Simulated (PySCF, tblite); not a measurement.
# C6H15GeP: geometry, infrared bands and NMR shifts

What infrared bands and NMR shifts should C6H15GeP (`C=CC[P]([GeH3])CCC`) show?

The runs use tblite 0.8.0 and PySCF 2.14.0, with density-fitted response routines of our own; the level of theory stands in each step. All values are computed, except where a source is named. Atoms are numbered from 0 throughout.

## Step 1: The starting structure

23 atoms, charge 0, multiplicity 1; geometry from: force field or distance geometry start.

Bonds of the start (Å): C0–C1 1.34, C1–C2 1.48, C2–P3 1.87, P3–Ge4 2.29, P3–C5 1.87, C5–C6 1.52, C6–C7 1.52, C0–H8 1.08, C0–H9 1.07, C1–H10 1.10, C2–H11 1.11, C2–H12 1.11, Ge4–H13 1.56, Ge4–H14 1.54, Ge4–H15 1.55, C5–H16 1.12, C5–H17 1.11, C6–H18 1.11, C6–H19 1.12, C7–H20 1.12, C7–H21 1.11, C7–H22 1.12.

## Step 2: Geometry optimisation with GFN2-xTB

The job: settings as JSON, then the geometry in Å.

```
{"job": {"kind": "relax", "xc": "GFN2-xTB", "basis": "xTB"}, "charge": 0, "multiplicity": 1}
C      4.024900     0.984100     0.578900
C      2.916800     0.275000     0.834800
C      1.570600     0.764200     0.451900
P      0.237600    -0.446700     0.947400
Ge     0.630400    -1.930000    -0.751800
C     -1.175500     0.450100     0.116400
C     -2.478000    -0.319500     0.288400
C     -3.638700     0.420600    -0.353400
H      3.952200     1.942000     0.074700
H      4.988900     0.613100     0.874900
H      3.026400    -0.686400     1.349600
H      1.360800     1.730400     0.962300
H      1.524000     0.937600    -0.639200
H      0.656500    -1.169100    -2.112600
H      1.999800    -2.606600    -0.535600
H     -0.486600    -3.002700    -0.774700
H     -1.269900     1.454700     0.594700
H     -0.951100     0.588200    -0.960700
H     -2.388200    -1.324200    -0.166900
H     -2.687600    -0.452500     1.381200
H     -4.582500    -0.160700    -0.211700
H     -3.465500     0.541500    -1.445500
H     -3.770100     1.423700     0.120700
```

On the command line:

```console
OMP_NUM_THREADS=1 python probes_run.py task.json out
```

The driver reads the jobs from task.json and runs them one after another.

Log:

```text
step      E/eV     max force
  0    -677.38598    1.539
  1    -677.46644    1.233
  2    -677.51090    0.487
  3    -677.53482    0.343
  4    -677.55043    0.291
  5    -677.56076    0.250
  6    -677.57120    0.228
  7    -677.57550    0.160
  8    -677.57856    0.154
  9    -677.58151    0.140
 10    -677.58448    0.149
 11    -677.58681    0.138
 12    -677.58852    0.163
 13    -677.58996    0.145
 14    -677.59122    0.097
 15    -677.59205    0.058
 16    -677.59254    0.050
 17    -677.59297    0.055
 18    -677.59352    0.064
 19    -677.59424    0.069
 20    -677.59507    0.068
 21    -677.59586    0.062
 22    -677.59652    0.058
 23    -677.59706    0.048
 24    -677.59753    0.043
 25    -677.59793    0.041
 26    -677.59826    0.041
 27    -677.59858    0.038
 28    -677.59893    0.044
 29    -677.59930    0.056
 30    -677.59964    0.047
 31    -677.59991    0.035
 32    -677.60016    0.034
 33    -677.60042    0.034
 34    -677.60069    0.035
 35    -677.60092    0.036
 36    -677.60111    0.041
 37    -677.60127    0.035
 38    -677.60143    0.034
 39    -677.60157    0.025
 40    -677.60172    0.039
 41    -677.60189    0.051
 42    -677.60214    0.053
 43    -677.60249    0.053
 44    -677.60291    0.056
 45    -677.60336    0.053
 46    -677.60386    0.070
 47    -677.60449    0.073
 48    -677.60532    0.085
 49    -677.60626    0.093
 50    -677.60727    0.106
 51    -677.60852    0.152
 52    -677.61025    0.177
 53    -677.61263    0.163
 54    -677.61585    0.141
 55    -677.62002    0.201
 56    -677.62488    0.181
 57    -677.61313    0.921
 58    -677.63120    0.159
 59    -677.63411    0.128
 60    -677.63711    0.351
 61    -677.64112    0.085
 62    -677.64263    0.090
 63    -677.64528    0.161
 64    -677.64726    0.100
 65    -677.64951    0.079
 66    -677.65157    0.089
 67    -677.65356    0.114
 68    -677.65531    0.120
 69    -677.65748    0.110
 70    -677.65944    0.098
 71    -677.66135    0.148
 72    -677.66363    0.152
 73    -677.66684    0.169
 74    -677.66987    0.124
 75    -677.67237    0.098
 76    -677.67413    0.154
 77    -677.67550    0.093
 78    -677.67689    0.085
 79    -677.67843    0.091
 80    -677.67976    0.113
 81    -677.68118    0.118
 82    -677.68214    0.118
 83    -677.68297    0.097
 84    -677.68397    0.085
 85    -677.68531    0.095
 86    -677.68687    0.093
 87    -677.68821    0.096
 88    -677.68911    0.198
 89    -677.69064    0.110
 90    -677.69224    0.119
 91    -677.69382    0.109
 92    -677.69534    0.082
 93    -677.69688    0.080
 94    -677.69820    0.082
 95    -677.69981    0.133
 96    -677.70138    0.095
 97    -677.70299    0.077
 98    -677.70392    0.062
 99    -677.70483    0.058
100    -677.70558    0.052
101    -677.70612    0.063
102    -677.70651    0.040
103    -677.70690    0.045
104    -677.70749    0.040
105    -677.70789    0.035
106    -677.70821    0.032
107    -677.70839    0.032
108    -677.70856    0.034
109    -677.70874    0.047
110    -677.70894    0.040
111    -677.70916    0.035
112    -677.70941    0.046
113    -677.70974    0.046
114    -677.71018    0.043
115    -677.71062    0.043
116    -677.71093    0.030
117    -677.71114    0.032
118    -677.71131    0.026
119    -677.71148    0.027
120    -677.71165    0.025
121    -677.71181    0.031
122    -677.71199    0.046
123    -677.71220    0.055
124    -677.71243    0.053
125    -677.71261    0.044
126    -677.71273    0.028
127    -677.71283    0.024
128    -677.71294    0.028
129    -677.71310    0.029
130    -677.71329    0.031
131    -677.71346    0.030
132    -677.71359    0.019
133    -677.71368    0.018
134    -677.71374    0.019
135    -677.71381    0.021
136    -677.71389    0.019
137    -677.71397    0.026
138    -677.71406    0.024
139    -677.71416    0.026
140    -677.71426    0.024
141    -677.71436    0.020
142    -677.71445    0.019
143    -677.71452    0.019
144    -677.71459    0.021
145    -677.71466    0.019
146    -677.71474    0.020
147    -677.71482    0.019
148    -677.71489    0.020
149    -677.71496    0.019
150    -677.71500    0.016
151    -677.71504    0.014
152    -677.71507    0.013
153    -677.71511    0.014
154    -677.71515    0.013
155    -677.71518    0.012
156    -677.71521    0.008
```

The steps of the relaxation: (not every step is listed)

| step | energy from step 0 (eV) | largest force (eV/Å) |
| --- | --- | --- |
| 0 | 0.0000 | 1.5392 |
| 1 | -0.0805 | 1.2331 |
| 2 | -0.1249 | 0.4868 |
| 3 | -0.1488 | 0.3431 |
| 4 | -0.1644 | 0.2908 |
| 5 | -0.1748 | 0.2499 |
| 6 | -0.1852 | 0.2281 |
| 7 | -0.1895 | 0.1604 |
| 8 | -0.1926 | 0.1538 |
| 22 | -0.2105 | 0.0579 |
| 36 | -0.2151 | 0.0410 |
| 50 | -0.2213 | 0.1065 |
| 64 | -0.2613 | 0.1001 |
| 78 | -0.2909 | 0.0851 |
| 92 | -0.3094 | 0.0825 |
| 106 | -0.3222 | 0.0320 |
| 120 | -0.3257 | 0.0251 |
| 134 | -0.3278 | 0.0188 |
| 148 | -0.3289 | 0.0198 |
| 151 | -0.3291 | 0.0144 |
| 152 | -0.3291 | 0.0132 |
| 153 | -0.3291 | 0.0140 |
| 154 | -0.3292 | 0.0135 |
| 155 | -0.3292 | 0.0121 |
| 156 | -0.3292 | 0.0080 |

Distances of close pairs at the start and the end, largest changes first:

| bond | before (Å) | after (Å) | change (Å) |
| --- | --- | --- | --- |
| Ge4–H13 | 1.559 | 1.512 | -0.048 |
| Ge4–H15 | 1.549 | 1.503 | -0.046 |
| Ge4–H14 | 1.543 | 1.500 | -0.043 |
| P3–Ge4 | 2.289 | 2.323 | +0.033 |
| C7–H20 | 1.117 | 1.087 | -0.030 |
| C7–H22 | 1.117 | 1.088 | -0.029 |
| C6–H19 | 1.121 | 1.093 | -0.028 |
| C7–H21 | 1.112 | 1.088 | -0.024 |

The final coordinates are the input of the step that follows.

## Step 3: Infrared spectrum with GFN2-xTB

The job: settings as JSON, then the geometry in Å.

```
{"job": {"kind": "ir", "xc": "GFN2-xTB", "basis": "xTB"}, "charge": 0, "multiplicity": 1}
C      3.807198     0.319765     0.140405
C      2.878576     0.523120     1.057893
C      1.512205     1.024524     0.756422
P      0.235789    -0.312517     1.091837
Ge     0.778227    -1.708958    -0.683028
C     -1.212201     0.555246     0.298224
C     -2.403620    -0.379243     0.126252
C     -3.603215     0.346889    -0.469680
H      3.625427     0.533637    -0.901592
H      4.784930    -0.056928     0.386512
H      3.076540     0.303779     2.099184
H      1.258381     1.858232     1.419420
H      1.440592     1.362626    -0.280471
H      0.525835    -1.135280    -2.058518
H      2.208891    -2.157787    -0.699859
H     -0.008910    -2.989044    -0.654676
H     -1.487968     1.385832     0.956486
H     -0.917920     0.976278    -0.668049
H     -2.119474    -1.208193    -0.530912
H     -2.674087    -0.803169     1.096399
H     -4.444221    -0.333163    -0.582884
H     -3.355445     0.752085    -1.448891
H     -3.910283     1.169255     0.173426
```

Log:

```text
mode    cm-1     km/mol
  1      39.0      0.16
  2      55.4      0.04
  3      68.4      0.02
  4      70.6      0.13
  5      99.3      0.39
  6     114.3      0.40
  7     145.7      0.02
  8     180.9      0.80
  9     233.8      0.19
 10     237.3      0.00
 11     263.8      1.11
 12     331.7     13.17
 13     361.5      4.15
 14     415.9     16.94
 15     421.9     21.12
 16     430.9     38.98
 17     590.0     11.35
 18     731.2     10.81
 19     750.6    149.68
 20     761.7    150.85
 21     770.3    432.47
 22     830.5     10.69
 23     861.6      2.85
 24     864.0    114.87
 25     884.6    105.83
 26     889.7     31.27
 27     945.6      1.86
 28     954.4      7.58
 29    1010.2     14.25
 30    1018.5      2.12
 31    1056.4     10.13
 32    1081.6      1.73
 33    1112.5     12.47
 34    1168.4     11.61
 35    1190.7      2.44
 36    1217.1      0.48
 37    1225.2      2.97
 38    1268.6      0.16
 39    1284.9      2.57
 40    1338.6      0.13
 41    1405.9      1.49
 42    1415.2      1.47
 43    1437.0      2.20
 44    1452.2      0.65
 45    1482.7      0.27
 46    1502.4      3.34
 47    1503.7      1.90
 48    1705.8     16.04
 49    1873.6    214.98
 50    1986.6    449.69
 51    2023.8    445.79
 52    2916.0      7.61
 53    2923.0     14.95
 54    2930.8     13.30
 55    2936.1     55.11
 56    2939.3     22.98
 57    2970.9     25.87
 58    3027.1     45.76
 59    3030.6     35.11
 60    3038.7     33.59
 61    3054.6     22.05
 62    3084.4     27.73
 63    3126.0     42.47
```

The strongest bands and the atoms that carry them (share of the mass-weighted mode):

| cm⁻¹ | km/mol | atoms |
| --- | --- | --- |
| 751 | 149.7 | H16 16 %, C5 13 %, H17 11 % |
| 762 | 150.8 | C5 12 %, H17 12 % |
| 770 | 432.5 | H13 21 %, H15 20 %, H14 20 %, C5 11 % |
| 864 | 114.9 | H13 47 %, H15 23 %, H14 19 % |
| 885 | 105.8 | H15 40 %, H14 40 %, H13 10 % |
| 1874 | 215.0 | H13 73 %, H15 15 %, H14 12 % |
| 1987 | 449.7 | H15 58 %, H13 25 %, H14 16 % |
| 2024 | 445.8 | H14 72 %, H15 26 % |

## Step 4: Nuclear shieldings: PBE0/pcSseg-1

Same as in step 3 but for these lines:

```diff
@@ -1,2 +1,2 @@
-{"job": {"kind": "ir", "xc": "GFN2-xTB", "basis": "xTB"}, "charge": 0, "multiplicity": 1}
+{"job": {"kind": "nmr", "xc": "PBE0", "basis": "pcSseg-1"}, "charge": 0, "multiplicity": 1}
 C      3.807198     0.319765     0.140405
```

With the program's defaults for keys left out, this is: GIAO PBE0/pcSseg-1 NMR shielding, non-relativistic, gas phase.

Log:

```text
coarse grid: 81992 points
cycle   1  E = -2654.9633502662  dE = -7.347e-02  |g| = 9.202e-01  |ddm| = 4.290e+00
cycle   2  E = -2654.9450690555  dE =  1.828e-02  |g| = 9.146e-01  |ddm| = 1.017e+00
cycle   3  E = -2655.0447672831  dE = -9.970e-02  |g| = 8.611e-02  |ddm| = 6.338e-01
cycle   4  E = -2655.0459247228  dE = -1.157e-03  |g| = 3.096e-02  |ddm| = 1.293e-01
cycle   5  E = -2655.0461967397  dE = -2.720e-04  |g| = 5.820e-03  |ddm| = 4.257e-02
cycle   6  E = -2655.0462042075  dE = -7.468e-06  |g| = 2.241e-03  |ddm| = 7.907e-03
final grid: 172792 points
cycle   7  E = -2655.0461925255  dE =  1.624e-06  |g| = 3.417e-03  |ddm| = 6.343e-03
cycle   8  E = -2655.0461869774  dE =  5.548e-06  |g| = 5.748e-03  |ddm| = 8.656e-03
cycle   9  E = -2655.0461956044  dE = -8.627e-06  |g| = 4.332e-04  |ddm| = 5.210e-03
cycle  10  E = -2655.0461956563  dE = -5.189e-08  |g| = 5.829e-05  |ddm| = 5.195e-04
cycle  11  E = -2655.0461956570  dE = -6.567e-10  |g| = 6.684e-06  |ddm| = 5.661e-05
converged SCF energy = -2655.0461956570

GIAO shielding tensors (ppm)
atom      isotropic    diamagn.    paramagn.     s11        s22        s33       span
  0 C       62.487     253.978    -191.491    -50.229     80.762    156.928    207.157
  1 C       44.201     257.385    -213.183    -75.787     47.898    160.493    236.279
  2 C      147.202     254.444    -107.242    122.756    148.278    170.571     47.816
  3 P      421.820     969.331    -547.511    366.297    407.062    492.102    125.805
  4 Ge    1584.568    2759.615   -1175.046   1435.527   1600.180   1717.998    282.470
  5 C      150.443     257.602    -107.159    130.052    151.221    170.057     40.004
  6 C      159.935     248.665     -88.729    150.022    157.060    172.723     22.701
  7 C      167.640     244.453     -76.813    154.447    160.015    188.458     34.012
  8 H       26.369      32.415      -6.046     21.873     25.934     31.300      9.428
  9 H       26.334      27.372      -1.038     23.098     25.605     30.299      7.201
 10 H       25.627      30.403      -4.776     22.550     25.568     28.764      6.214
 11 H       28.846      32.871      -4.025     24.102     27.648     34.789     10.687
 12 H       29.279      35.251      -5.972     26.191     27.909     33.739      7.548
 13 H       28.418      31.945      -3.527     22.344     23.524     39.386     17.043
 14 H       27.957      31.898      -3.941     20.576     24.115     39.180     18.604
 15 H       28.174      31.320      -3.146     21.414     23.006     40.101     18.687
 16 H       29.921      35.146      -5.225     24.778     29.717     35.270     10.492
 17 H       30.127      36.437      -6.310     26.001     30.843     33.537      7.535
 18 H       30.333      33.104      -2.771     23.330     32.337     35.332     12.002
 19 H       30.142      31.734      -1.591     24.667     30.568     35.192     10.525
 20 H       30.344      26.477       3.867     25.450     27.348     38.234     12.784
 21 H       30.674      29.178       1.496     26.149     29.499     36.374     10.225
 22 H       30.712      28.220       2.492     26.367     28.724     37.043     10.676
```

Run time: 90 s. Hardware: 1 thread of Arm Neoverse N1, shared host; peak memory 1.1 GiB.

Shifts follow as δ = σ(reference) − σ, with reference shieldings (ppm) from runs at the same level and on the same kind of geometry: 1H TMS 31.72, 13C TMS 186.9, 31P H3PO4 318.4, 73Ge GeMe4 1331. The references are single molecules in the gas phase, so shifts against H2O, NH3, PH3, H3PO4 or CFCl3 are not on the usual liquid scales and can be off by tens of ppm. Atoms listed in one row are averaged.

| atoms | environment | σ (ppm) | δ (ppm) |
| --- | --- | --- | --- |
| C1 | alkene CH | 44.2 | 142.7 |
| C0 | terminal =CH2 carbon | 62.5 | 124.4 |
| C2 | allylic sp3 CH2 bonded to P | 147.2 | 39.7 |
| C5 | sp3 CH2 bonded to P | 150.4 | 36.5 |
| C6 | sp3 CH2 | 159.9 | 27.0 |
| C7 | methyl carbon | 167.6 | 19.3 |
| H10 | hydrogen on an alkene CH | 25.63 | 6.09 |
| H9 | hydrogen on a terminal =CH2 carbon | 26.33 | 5.38 |
| H8 | hydrogen on a terminal =CH2 carbon | 26.37 | 5.35 |
| H13, H14, H15 | hydrogen on a germanium bonded to P | 28.18 | 3.53 |
| H11, H12 | hydrogen on an allylic sp3 CH2 bonded to P | 29.06 | 2.65 |
| H16, H17 | hydrogen on an sp3 CH2 bonded to P | 30.02 | 1.69 |
| H18, H19 | hydrogen on an sp3 CH2 | 30.24 | 1.48 |
| H20, H21, H22 | hydrogen on a methyl carbon | 30.58 | 1.14 |
| P3 | phosphorus bonded to 2 C, Ge | 421.8 | -103.4 |
| Ge4 | germanium bonded to P, 3 H | 1585 | -254 |

The run also stored atomic charges by several schemes (e):

| atoms | Mulliken | IAO | Hirshfeld | ESP fit |
| --- | --- | --- | --- | --- |
| C0 | -0.14 | -0.32 | -0.10 | -0.54 |
| C1 | -0.22 | -0.13 | -0.04 | -0.12 |
| C2 | -0.39 | -0.42 | -0.11 | -0.03 |
| P3 | 0.14 | 0.24 | 0.08 | -0.32 |
| Ge4 | 0.01 | 0.26 | 0.22 | 0.31 |
| C5 | -0.45 | -0.42 | -0.11 | -0.13 |
| C6 | -0.28 | -0.24 | -0.07 | 0.28 |
| C7 | -0.26 | -0.41 | -0.12 | -0.51 |

Mayer bond orders: C0–C1 1.97, C1–C2 1.03, C2–P3 0.92, P3–Ge4 0.92, P3–C5 0.93, C5–C6 1.01, C6–C7 1.06.

## Step 5: Results

| quantity | value |
| --- | --- |
| strongest single infrared mode (GFN2-xTB) | 1987 cm⁻¹, 450 km/mol |
| zero-point energy (GFN2-xTB) | 115.9 kcal/mol |
| 13C shifts against TMS (PBE0/pcSseg-1) | 142.7, 124.4, 39.7, 36.5, 27.0, 19.3 ppm |
| 1H shifts against TMS (PBE0/pcSseg-1, means over atoms taken as alike) | 6.09, 5.38, 5.35, 3.53, 2.65, 1.69, 1.48, 1.14 ppm |
| 31P shifts against H3PO4 (PBE0/pcSseg-1) | -103.4 ppm |
| 73Ge shifts against GeMe4 (PBE0/pcSseg-1) | -254 ppm |

**Reading.** Relaxing lowered the energy by 0.329 eV in 156 steps; the close pair that moved most is Ge4–H13, from 1.559 to 1.512 Å. All 63 modes are real, so the xTB geometry is a minimum. The strongest single mode, at 1987 cm⁻¹, moves mainly H15. Unscaled tight-binding wavenumbers are off by several per cent, some by more. Its intensities can rank the bands wrongly. The most deshielded carbon is C1 (alkene CH), at 142.7 ppm: as expected for a trigonal carbon in a double bond. H10 (hydrogen on an alkene CH) lies farthest downfield among hydrogen, at 6.09 ppm; attached to an sp2 carbon and in the plane of the double bond. At PBE0/pcSseg-1: The widest tensor belongs to Ge4: span 282 ppm, with a paramagnetic part of -1175 ppm. Spin-orbit coupling is left out, which matters for shieldings and couplings at and beside the heavy atoms.
